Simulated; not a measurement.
# PW: the cost of one run

Program: an electronic-structure code. Level of theory: DFT PBE, scalar-relativistic, plane waves, PAW. These are calculated values, not measurements.

### 1 The system as given

The structure is tetragonal, space group P4/mmm (No. 123). Conventional cell: a = 2.823 Å, b = 2.823 Å, c = 3.700 Å, α = 90.00°, β = 90.00°, γ = 90.00°. P (site symmetry 4/mmm) is surrounded by 8 W at 2.72 Å. W (site symmetry 4/mmm) is surrounded by 8 P at 2.72 Å and 4 W at 2.82 Å.

As a file:

```
P W
1.0
     2.82256    0.00000    0.00000
     0.00000    2.82256    0.00000
     0.00000    0.00000    3.69958
P W
1 1
Direct
  0.50000 0.50000 0.50000
  0.00000 0.00000 0.00000
```

This is candidate A: CuAu (L1_0) type (P4/mmm, No. 123).

(A quick probe on a coarse mesh, which set the mesh and smearing, is not shown.)

### 3 Coarse relaxation (candidate A)

input.yaml

```yaml
crystal:
  lattice:
    - [2.8225647984, 0.0, 0.0]
    - [0.0, 2.8225647984, 0.0]
    - [0.0, 0.0, 3.6995760036]
  atoms:
    - { symbol: P, position: [0.5, 0.5, 0.5] }
    - { symbol: W, position: [0.0, 0.0, 0.0] }
basis:
  ecutwfc: 420
kpoints:
  mp_grid: { grid: [6, 6, 6] }
hamiltonian:
  xc: pbe
scf:
  occupations: { method: gaussian, width: 0.1 }
  lower_state_search: "off"
output:
  forces: true
  stress: true
  eigenvalues: true
relax:
  adjacent_minimum: "off"
  f_tol: 0.04
  max_steps: 70
  cell: { stress_tol: 0.4 }
```

**Question.** How long does this run take on 1 thread of an x86-64 CPU, shared host, and how much memory does it need?

About 6.6 s, with a peak of 0.33 GiB.
